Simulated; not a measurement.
# GaAsSe2: what a guessed cell relaxes into, part 2 of 3

The task: take a trial cell of GaAsSe2 to zero force and stress.

DFT PBE, scalar-relativistic, plane waves, PAW. Earlier steps stand in the parts before.

**4. Coarse relaxation, continued**

The end of the coarse run is made exact in the group found at a tolerance of 0.06 Å and reduced to its primitive cell.

Contents of input.yaml:

```yaml
crystal:
  lattice:
    - [5.0149766859, 0.0, 0.0]
    - [-2.507488343, 4.3430972094, 0.0]
    - [0.0, 0.0, 4.975637463]
  atoms:
    - { symbol: Ga, position: [0.0, 0.0, 0.5] }
    - { symbol: As, position: [0.0, 0.0, 0.0] }
    - { symbol: Se, position: [0.3333333333, 0.6666666667, 0.0] }
    - { symbol: Se, position: [0.6666666667, 0.3333333333, 0.0] }
basis:
  ecutwfc: 420
kpoints:
  mp_grid: { grid: [6, 6, 4] }
hamiltonian:
  xc: pbe
scf:
  occupations: { method: gaussian, width: 0.1 }
  lower_state_search: "off"
output:
  forces: true
  stress: true
  eigenvalues: true
relax:
  adjacent_minimum: "off"
  f_tol: 0.04
  max_steps: 70
  cell: { stress_tol: 0.4 }
```

Command:

```bash
$ dft run input.yaml --threads 1 --pin off --max-ram 2560MiB --backend cpu --events-out ev --progress --plain --runs-dir out
```

Output:

```text
Warning: RAYON_NUM_THREADS=1 ignored (pool sized by the plan → 1); use --threads N
Engine: dft, x86_64-unknown-linux-gnu
Pseudopotentials: kind: paw
Pseudopotential: Ga, paw, valence charge 13, recommended cutoff 420 eV (normal), Ga.paw
Pseudopotential: As, paw, valence charge 15, recommended cutoff 420 eV (normal), As.paw
Pseudopotential: Se, paw, valence charge 16, recommended cutoff 420 eV (normal), Se.paw
Functional definition: PBE
  parameter kappa = 0.804
  parameter beta = 0.06672455060314922
  exchange = pbe_x(kappa = kappa, mu = beta*pi^2/3)
  correlation = pbe_c(beta = beta)
Crystal: 4 atoms, lattice volume = 108.372 Å³
Basis set: ecut = 420 eV, 2135 PW (Γ), exchange–correlation on 72×72×72 points (8 copies of the dense FFT grid, shifted against one another)
Bands: 36, of which v1, the nominal top of the filled ones, is band 30 counted from 1 (29 counted from 0)
Symmetry: 24 space group operations
Space group: P6/mmm (ITA 191), of the structure as read, at distance tolerance 4.8e-5 Å
k-points: 21 of 144
Non-local potential: Ga, projectors of the file, l = 0: 2, l = 1: 2, l = 2: 3, l = 3: 1
Non-local potential: As, projectors of the file, l = 0: 2, l = 1: 2, l = 2: 3, l = 3: 1
Non-local potential: Se, projectors of the file, l = 0: 2, l = 1: 2, l = 2: 3, l = 3: 1
PAW form: soft (Blöchl's): semilocal exchange-correlation on the pseudo side does not see the compensation charge
PAW one-centre angular grid: Ga, 590 points (default); XC on 64 Gauss nodes
PAW one-centre angular grid: As, 590 points (default); XC on 64 Gauss nodes
PAW one-centre angular grid: Se, 590 points (default); XC on 64 Gauss nodes
Initial density: superposition of atomic densities (neutral atoms: chi_scale 0, normalization atom), corrected by the library's trained network
Initial wavefunctions: pseudopotential atomic-orbital guess
Functional: x = pbe(κ = 0.804, μ = 0.2195149727645171), c = pbe(β = 0.06672455060314922)
SCF iter   1: F=—  HF=-19575.866786 eV  |F-HF|=—  |Δ(HF+E_count)|=         —  Δρ=7.34e-3  dr2=1.48e-1  ethr=1.77e-3  ⟨swp⟩=5.7  Hψ=2764  notcnv=0  defer=1
preconditioner: auto → LDOS  [metal: Δε(μ)=0.068 eV  Ē_g=11.710 eV  σ=0.100 eV  W_gap=0.34  n_scr=20 (ndim 8)  ℏωp=19.5 eV  f_vac=0.157  D(μ)=2.59/eV (n_scr^D=20)  β→1.0]
SCF iter   2: F=—  HF=-19575.846512 eV  |F-HF|=—  |Δ(HF+E_count)|=   2.03e-2  Δρ=4.18e-3  dr2=4.14e-2  ethr=2.47e-4  ⟨swp⟩=2.0  Hψ=1225  notcnv=0  defer=22
SCF iter   3: F=—  HF=-19575.838451 eV  |F-HF|=—  |Δ(HF+E_count)|=   8.06e-3  Δρ=7.41e-4  dr2=1.29e-3  ethr=6.89e-5  ⟨swp⟩=2.2  Hψ=1052  notcnv=0  defer=22
SCF iter   4: F=—  HF=-19575.838220 eV  |F-HF|=—  |Δ(HF+E_count)|=   2.31e-4  Δρ=2.81e-4  dr2=9.60e-5  ethr=2.15e-6  ⟨swp⟩=2.0  Hψ=1363  notcnv=0  defer=22
SCF iter   5: F=—  HF=-19575.838221 eV  |F-HF|=—  |Δ(HF+E_count)|=   1.36e-6  Δρ=1.42e-4  dr2=2.86e-5  ethr=1.60e-7  ⟨swp⟩=2.0  Hψ=1034  notcnv=0  defer=21
SCF iter   6: F=—  HF=-19575.838227 eV  |F-HF|=—  |Δ(HF+E_count)|=   5.79e-6  Δρ=8.24e-5  dr2=1.49e-5  ethr=4.76e-8  ⟨swp⟩=2.7  Hψ=1253  notcnv=0  defer=21
SCF iter   7: F=—  HF=-19575.838222 eV  |F-HF|=—  |Δ(HF+E_count)|=   5.56e-6  Δρ=4.86e-5  dr2=4.62e-6  ethr=2.48e-8  ⟨swp⟩=2.0  Hψ=1021  notcnv=0  defer=21
SCF iter   8: F=—  HF=-19575.838221 eV  |F-HF|=—  |Δ(HF+E_count)|=   1.06e-6  Δρ=8.98e-6  dr2=1.21e-7  ethr=7.70e-9  ⟨swp⟩=2.0  Hψ=980  notcnv=0  defer=21
SCF iter   9: F=-19575.838221 eV  HF=-19575.838221 eV  |F-HF|=2.27e-8  |Δ(HF+E_count)|=   3.24e-8  Δρ=2.24e-6  dr2=5.03e-9  ethr=1.67e-10  ⟨swp⟩=8.6  Hψ=3302  notcnv=0
SCF 1 converged in 9 iterations: F = -19575.838221 eV  dr2 = 5.03e-9
relax step   1: F+E_penalty+E_count = -19575.83822059 eV  Δ(F+E_penalty+E_count) = +0.000e0 eV  max|allowed force component| = 9.830e-18 eV/Å  Δτ_max = 0.0000 Å  P = +0.956 GPa  Ω = 108.372 Å³  (9 SCF iters, dr2 threshold 1.00e-7 eV, accepted)
Crystal: 4 atoms, lattice volume = 108.851 Å³
Basis set: ecut = 420 eV, 2123 PW (Γ), exchange–correlation on 72×72×72 points (8 copies of the dense FFT grid, shifted against one another)
Initial density: handed on by an earlier stage of this run
Initial wavefunctions: those handed on with the density
iter 1 solved again at ethr=2.57e-5 eV; its pass at ethr=3.10e-3 eV (dr2=1.54e-2 eV) is discarded
SCF iter   1: F=—  HF=-19576.017668 eV  |F-HF|=—  |Δ(HF+E_count)|=         —  Δρ=3.28e-3  dr2=1.75e-2  ethr=2.57e-5  ⟨swp⟩=2.0  Hψ=4195  notcnv=0
preconditioner: auto → LDOS  [metal: Δε(μ)=0.037 eV  Ē_g=11.762 eV  σ=0.100 eV  W_gap=0.21  n_scr=22 (ndim 8)  ℏωp=19.5 eV  f_vac=0.158  D(μ)=1.94/eV (n_scr^D=8)  β→1.0]
SCF iter   2: F=—  HF=-19576.012840 eV  |F-HF|=—  |Δ(HF+E_count)|=   4.83e-3  Δρ=1.52e-3  dr2=2.47e-3  ethr=2.57e-5  ⟨swp⟩=2.0  Hψ=1149  notcnv=0
SCF iter   3: F=—  HF=-19576.012474 eV  |F-HF|=—  |Δ(HF+E_count)|=   3.66e-4  Δρ=7.21e-4  dr2=4.63e-4  ethr=4.11e-6  ⟨swp⟩=2.0  Hψ=1385  notcnv=0
SCF iter   4: F=—  HF=-19576.012050 eV  |F-HF|=—  |Δ(HF+E_count)|=   4.24e-4  Δρ=1.52e-4  dr2=5.98e-5  ethr=7.72e-7  ⟨swp⟩=2.1  Hψ=1326  notcnv=0
SCF iter   5: F=—  HF=-19576.012015 eV  |F-HF|=—  |Δ(HF+E_count)|=   3.49e-5  Δρ=7.00e-5  dr2=8.55e-6  ethr=9.97e-8  ⟨swp⟩=2.0  Hψ=1385  notcnv=0
SCF iter   6: F=—  HF=-19576.012014 eV  |F-HF|=—  |Δ(HF+E_count)|=   1.27e-6  Δρ=1.64e-5  dr2=4.53e-7  ethr=1.42e-8  ⟨swp⟩=2.0  Hψ=1381  notcnv=0
SCF iter   7: F=-19576.012014 eV  HF=-19576.012014 eV  |F-HF|=9.64e-9  |Δ(HF+E_count)|=   2.59e-7  Δρ=3.48e-6  dr2=3.09e-8  ethr=6.67e-10  ⟨swp⟩=5.3  Hψ=3010  notcnv=0
SCF 2 converged in 7 iterations: F = -19576.012014 eV  dr2 = 3.09e-8
relax step   2: F+E_penalty+E_count = -19576.01201416 eV  Δ(F+E_penalty+E_count) = -1.738e-1 eV  max|allowed force component| = 3.469e-17 eV/Å  Δτ_max = 0.0000 Å  P = +1.642 GPa  Ω = 108.851 Å³  energy of the carried Pulay correction = +6.589e-6 eV  (7 SCF iters, dr2 threshold 4.00e-7 eV, accepted)
Crystal: 4 atoms, lattice volume = 112.926 Å³
Basis set: ecut = 420 eV, 2183 PW (Γ), exchange–correlation on 72×72×72 points (8 copies of the dense FFT grid, shifted against one another)
iter 1 solved again at ethr=3.31e-5 eV; its pass at ethr=3.10e-3 eV (dr2=1.99e-2 eV) is discarded
SCF iter   1: F=—  HF=-19576.041527 eV  |F-HF|=—  |Δ(HF+E_count)|=         —  Δρ=2.37e-3  dr2=1.99e-2  ethr=3.31e-5  ⟨swp⟩=2.0  Hψ=3834  notcnv=0
preconditioner: auto → LDOS  [metal: Δε(μ)=0.052 eV  Ē_g=11.586 eV  σ=0.100 eV  W_gap=0.29  n_scr=22 (ndim 8)  ℏωp=19.1 eV  f_vac=0.173  D(μ)=2.29/eV (n_scr^D=20)  β→1.0]
SCF iter   2: F=—  HF=-19576.037708 eV  |F-HF|=—  |Δ(HF+E_count)|=   3.82e-3  Δρ=9.75e-4  dr2=1.08e-3  ethr=3.31e-5  ⟨swp⟩=2.1  Hψ=965  notcnv=0
SCF iter   3: F=—  HF=-19576.037536 eV  |F-HF|=—  |Δ(HF+E_count)|=   1.73e-4  Δρ=4.02e-4  dr2=4.38e-4  ethr=1.79e-6  ⟨swp⟩=2.0  Hψ=1385  notcnv=0
SCF iter   4: F=—  HF=-19576.037359 eV  |F-HF|=—  |Δ(HF+E_count)|=   1.77e-4  Δρ=1.88e-4  dr2=8.51e-5  ethr=7.29e-7  ⟨swp⟩=2.0  Hψ=1251  notcnv=0
SCF iter   5: F=—  HF=-19576.037313 eV  |F-HF|=—  |Δ(HF+E_count)|=   4.61e-5  Δρ=4.84e-5  dr2=4.16e-6  ethr=1.42e-7  ⟨swp⟩=2.0  Hψ=1067  notcnv=0
SCF iter   6: F=-19576.037311 eV  HF=-19576.037311 eV  |F-HF|=1.34e-7  |Δ(HF+E_count)|=   1.74e-6  Δρ=1.16e-5  dr2=1.50e-7  ethr=6.67e-10  ⟨swp⟩=4.8  Hψ=3769  notcnv=0
SCF 3 converged in 6 iterations: F = -19576.037311 eV  dr2 = 1.50e-7
relax step   3: F+E_penalty+E_count = -19576.03731072 eV  Δ(F+E_penalty+E_count) = -2.530e-2 eV  max|allowed force component| = 2.024e-17 eV/Å  Δτ_max = 0.0000 Å  P = +0.151 GPa  Ω = 112.926 Å³  energy of the carried Pulay correction = -3.721e-4 eV  (6 SCF iters, dr2 threshold 4.00e-7 eV, accepted)
Initial wavefunctions: pseudopotential atomic-orbital guess (no wavefunctions were taken with the density)
iter 1 solved again at ethr=1.01e-7 eV; its pass at ethr=3.10e-3 eV (dr2=6.08e-5 eV) is discarded
SCF iter   1: F=—  HF=-19576.023175 eV  |F-HF|=—  |Δ(HF+E_count)|=         —  Δρ=6.97e-4  dr2=2.10e-5  ethr=1.01e-7  ⟨swp⟩=3.0  Hψ=4747  notcnv=0
preconditioner: auto → LDOS  [metal: Δε(μ)=0.061 eV  Ē_g=11.610 eV  σ=0.100 eV  W_gap=0.33  n_scr=22 (ndim 8)  ℏωp=19.1 eV  f_vac=0.172  D(μ)=1.93/eV (n_scr^D=8)  β→1.0]
SCF iter   2: F=—  HF=-19576.037725 eV  |F-HF|=—  |Δ(HF+E_count)|=   1.46e-2  Δρ=5.08e-5  dr2=9.66e-6  ethr=3.50e-8  ⟨swp⟩=3.0  Hψ=1079  notcnv=0
SCF iter   3: F=—  HF=-19576.037696 eV  |F-HF|=—  |Δ(HF+E_count)|=   2.96e-5  Δρ=3.40e-5  dr2=1.20e-6  ethr=1.61e-8  ⟨swp⟩=2.8  Hψ=1334  notcnv=0
SCF iter   4: F=—  HF=-19576.037719 eV  |F-HF|=—  |Δ(HF+E_count)|=   2.32e-5  Δρ=1.41e-5  dr2=4.20e-7  ethr=1.99e-9  ⟨swp⟩=2.0  Hψ=1384  notcnv=0
SCF iter   5: F=—  HF=-19576.037719 eV  |F-HF|=—  |Δ(HF+E_count)|=   3.33e-7  Δρ=4.90e-6  dr2=2.31e-8  ethr=7.00e-10  ⟨swp⟩=2.0  Hψ=1381  notcnv=0
SCF iter   6: F=—  HF=-19576.037719 eV  |F-HF|=—  |Δ(HF+E_count)|=   1.04e-8  Δρ=1.92e-6  dr2=2.39e-9  ethr=4.27e-12  ⟨swp⟩=3.0  Hψ=3072  notcnv=0
SCF iter   7: F=-19576.037719 eV  HF=-19576.037719 eV  |F-HF|=4.29e-10  |Δ(HF+E_count)|=   6.60e-9  Δρ=4.41e-7  dr2=1.73e-10  ethr=3.98e-12  ⟨swp⟩=4.0  Hψ=2668  notcnv=0
SCF 4 converged in 7 iterations: F = -19576.037719 eV  dr2 = 1.73e-10
relax step   4: F+E_penalty+E_count = -19576.03771915 eV  Δ(F+E_penalty+E_count) = -4.084e-4 eV  max|allowed force component| = 1.850e-17 eV/Å  Δτ_max = 0.0000 Å  P = +0.154 GPa  Ω = 112.926 Å³  stress off target by 3.76e-1 GPa  SCF on the basis re-selected at this cell (its energy is not comparable with the rows above)  (7 SCF iters)
basis re-selected at this cell: Δ(F+E_penalty+E_count) = -4.084e-4 eV, ΔP = +0.004 GPa vs the last step (what re-selecting the basis moved, of the pressure what is left beyond the Pulay correction that the steps carried, after the strain that the cell walked since its last selection, with what the two solves' SCF thresholds leave and, on support functions, any second-order correction that the steps lacked; it is no measure of the basis error at this ecutwfc). This SCF's stress stands 3.76e-1 GPa from its target on what of the cell is left free (relax.cell.stress_tol is 4.00e-1 GPa) and its largest allowed force component is 1.85e-17 eV/Å (relax.f_tol is 4.00e-2 eV/Å): within both
SCF converged after 7 iterations
Free energy (F): -19576.037719 eV
Harris-Foulkes:  -19576.037719 eV  (|F-HF|=4.29e-10)
Internal energy: -19576.028043 eV  (E = F + TS)
E sigma→0 (E₀):  -19576.032881 eV
Entropy (-TS):   -0.009676 eV (-2.419 meV/atom)
Fermi energy:    6.029238 eV
--- Per-component energies (eV) ---
  E_band       = -1201.608324
  E_kinetic    = 448.065700
  E_local      = -10017.434164  (includes V_loc(G=0)·N_el)
  E_nonlocal   = -1439.468334
  E_hartree    = 4934.860239
  E_xc         = -354.819277
  E_vxc        = -330.293673  (∫ρ·V_xc dr)
  E_paw        = -7640.795168  (= ΣΔE_a)
  E_vpaw       = 267.802554  (= ΣTr[D̂ρ^β])
  E_aug_tail   = -0.001266  (compensation charges beyond the density's cutoff)
  E_ewald      = -5506.435773
  E_smearing   = -0.009676  (= −TS)
  E_closure    = 0.000000  (closes the sum)
  Σ components = -19576.037719   (vs F -19576.037719, Δ=0.00e0)
--- Forces (eV/Å), atoms counted from 1 ---
  atom   1  Ga     0.00000000     0.00000000     0.00000000
  atom   2  As    -0.00000000     0.00000000     0.00000000
  atom   3  Se     0.00000000    -0.00000000     0.00000000
  atom   4  Se    -0.00000000     0.00000000    -0.00000000
  max |Σ_I F_I| component: 9.25e-18 eV/Å
--- Stress (GPa, compression-positive) ---
        0.043836      -0.000000      -0.000000
        0.000000       0.043836      -0.000000
        0.000000      -0.000000       0.375801
  P = ⅓ Tr σ = 0.1545 GPa (1.545 kbar)
--- Band table (eV; the first three rows and the last of 21) ---
  k-point 0: bands = ["-41.7132", "-41.7132", "-41.7053", "-41.7053", "-41.5335", "-41.5335", "-41.5295", "-41.5295", "-41.4779", "-41.4687", "-29.6476", "-29.6476", "-29.5540", "-29.5540", "-29.5285", "-8.7630", "-8.7051", "-8.7051", "-8.5967", "-8.5967", "-8.3600", "-4.6028", "-3.0307", "1.8109", "2.0839", "2.0839", "2.1644", "2.4964", "2.4964", "5.6280", "6.3413", "9.6526", "9.6526", "11.6105", "11.6105", "11.6328"]
  k-point 1: bands = ["-41.7132", "-41.7132", "-41.7053", "-41.7053", "-41.5335", "-41.5335", "-41.5295", "-41.5295", "-41.4779", "-41.4687", "-29.6476", "-29.6476", "-29.5540", "-29.5540", "-29.5283", "-8.7050", "-8.7050", "-8.7009", "-8.5977", "-8.5977", "-8.4000", "-4.5989", "-2.9716", "0.2648", "2.0949", "2.0949", "2.5582", "2.5582", "3.9198", "6.0659", "6.2471", "9.0596", "9.0596", "11.4532", "11.4532", "12.6168"]
  k-point 2: bands = ["-41.7132", "-41.7132", "-41.7053", "-41.7053", "-41.5335", "-41.5335", "-41.5295", "-41.5295", "-41.4779", "-41.4687", "-29.6476", "-29.6476", "-29.5540", "-29.5540", "-29.5282", "-8.7050", "-8.7050", "-8.6060", "-8.5987", "-8.5987", "-8.4727", "-4.5949", "-2.8977", "-0.4006", "2.1060", "2.1060", "2.6231", "2.6231", "4.3273", "6.1573", "8.2242", "8.6004", "8.6004", "9.4704", "11.4108", "11.4108"]
  k-point 20: bands = ["-41.7177", "-41.7093", "-41.7093", "-41.7008", "-41.5338", "-41.5315", "-41.5315", "-41.5292", "-41.4732", "-41.4732", "-29.6475", "-29.6475", "-29.5540", "-29.5540", "-29.5281", "-8.7041", "-8.7041", "-8.6052", "-8.6019", "-8.6019", "-6.6358", "-6.6358", "-4.9487", "0.2857", "3.0990", "3.1103", "3.1103", "3.8791", "3.8791", "8.3366", "8.4849", "8.7932", "8.7932", "9.3053", "9.3053", "10.0626"]
--- Relaxed structure (3 steps of the walk, 3 accepted, 1 SCFs on fresh bases) ---
  F+E_penalty+E_count = -19576.03771915 eV   max|allowed force component| = 1.850e-17 eV/Å   (the final SCF, on the basis selected at the relaxed cell)
  cell:  # Å, volume = 112.9259 Å³
    - [4.9495793848806295, 2.849105506900643e-11, -3.028433919225447e-29]
    - [-2.474789692464989, 4.286461485340135, -4.556452119733528e-18]
    - [1.2729631401974622e-33, -5.220065951179039e-18, 5.322630809709027]
  atoms:
    - { symbol: Ga, position: [-1.925929944387236e-34, 0.0, 0.5000000000000001] }
    - { symbol: As, position: [-2.6754345740051964e-34, -1.9585540404839045e-34, 0.0] }
    - { symbol: Se, position: [0.33333333333333337, 0.6666666666666669, 9.62964972193618e-35] }
    - { symbol: Se, position: [0.666666666666667, 0.3333333333333333, -4.81482486096809e-35] }
```

It took 14 s on 1 thread of Intel Xeon Platinum 8488C (Sapphire Rapids), shared host; peak memory 0.5 GiB.

Step by step:

```csv
step,E - E(step 1) (eV/cell),largest force component (eV/Å),pressure (GPa),volume (Å³)
1,0.0000,0.0000,0.96,108.37
2,-0.1738,0.0000,1.64,108.85
3,-0.1991,0.0000,0.15,112.93
4,-0.1995,0.0000,0.15,112.93
```

Step 1 is the start. Step 4 repeats the geometry before it on a plane-wave basis chosen anew for that cell, so its energy need not be comparable with the rows above.

|  | before | after | change |
| --- | --- | --- | --- |
| a (Å) | 5.015 | 4.950 | -1.3 % |
| b (Å) | 5.015 | 4.950 | -1.3 % |
| c (Å) | 4.976 | 5.323 | +7.0 % |
| volume (Å³/atom) | 27.09 | 28.23 | +4.2 % |
| shortest distance (Å) | 2.488 | 2.661 | +7.0 % |
| space group (0.01 Å) | P6/mmm | P6/mmm | same |

Forces and stress were held to the start's 24 operations: a distortion of lower symmetry was not tested.

[end of part 2 of 3]
